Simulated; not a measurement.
# MgCrF6: the cost of one run

Program: an electronic-structure code. Level of theory: reference: DFT r2SCAN+U, plane waves, PAW, scalar-relativistic, collinear spin. These are calculated values, not measurements.

## 1. The structure to begin with

The structure is trigonal, space group R-3 (No. 148). The conventional cell has a = 5.068 Å, b = 5.068 Å, c = 13.085 Å, α = 90.00°, β = 90.00°, γ = 120.00°. Cr (site symmetry -3) has 6 F at 1.84 Å as nearest neighbours. Around F (site symmetry 1) lie 1 Cr at 1.84 Å and 1 Mg at 1.95 Å. Mg (site symmetry -3) is surrounded by 6 F at 1.95 Å.

Structure file:

```xyz
8
Lattice="2.5342 1.4631 4.3616 -2.5342 1.4631 4.3616 0.0000 -2.9263 4.3616" Properties=species:S:1:pos:R:3 pbc="T T T"
Cr    0.0000    0.0000    0.0000
F    -1.0390   -1.1998    7.6764
F     1.5585   -0.2999    7.6764
F    -0.5195    1.4997    7.6764
F     1.0390    1.1998    5.4084
F    -1.5585    0.2999    5.4084
F     0.5195   -1.4997    5.4084
Mg    0.0000    0.0000    6.5424
```

## 2. Reference

The input, input.yaml:

```yaml
crystal:
  lattice:
    - [2.53422021, 1.46313759, 4.36158663]
    - [-2.53422021, 1.46313759, 4.36158663]
    - [0.0, -2.92626523, 4.36158663]
  atoms:
    - { symbol: Cr, position: [0.0, 0.0, 0.0], spin: 1.7 }
    - { symbol: F, position: [0.245, 0.655, 0.86] }
    - { symbol: F, position: [0.86, 0.245, 0.655] }
    - { symbol: F, position: [0.655, 0.86, 0.245] }
    - { symbol: F, position: [0.755, 0.345, 0.14] }
    - { symbol: F, position: [0.14, 0.755, 0.345] }
    - { symbol: F, position: [0.345, 0.14, 0.755] }
    - { symbol: Mg, position: [0.5, 0.5, 0.5] }
kpoints:
  mp_grid: { grid: [4, 4, 4], shift: [0, 0, 0] }
magnetization:
  spin_polarized: true
scf:
  occupations: { method: fermi_dirac }
hamiltonian:
  pseudopotentials: { kind: paw }
  xc: r2scan
  hubbard:
    projectors: atomic
    sites: [{ species: Cr, l: d, u: 5.18, j: 0.55 }]
basis:
  ecutwfc: 500
output:
  forces: true
  stress: true
  eigenvalues: true
```

On the command line:

```sh
$ dft run input.yaml --threads 1 --pin off --max-ram 2560MiB --backend cpu --events-out ev --progress --plain --runs-dir out
```

Q: Estimate wall time and peak memory on 1 thread of an x86-64 CPU, shared host.

About 6 min, with a peak of 1.4 GiB.
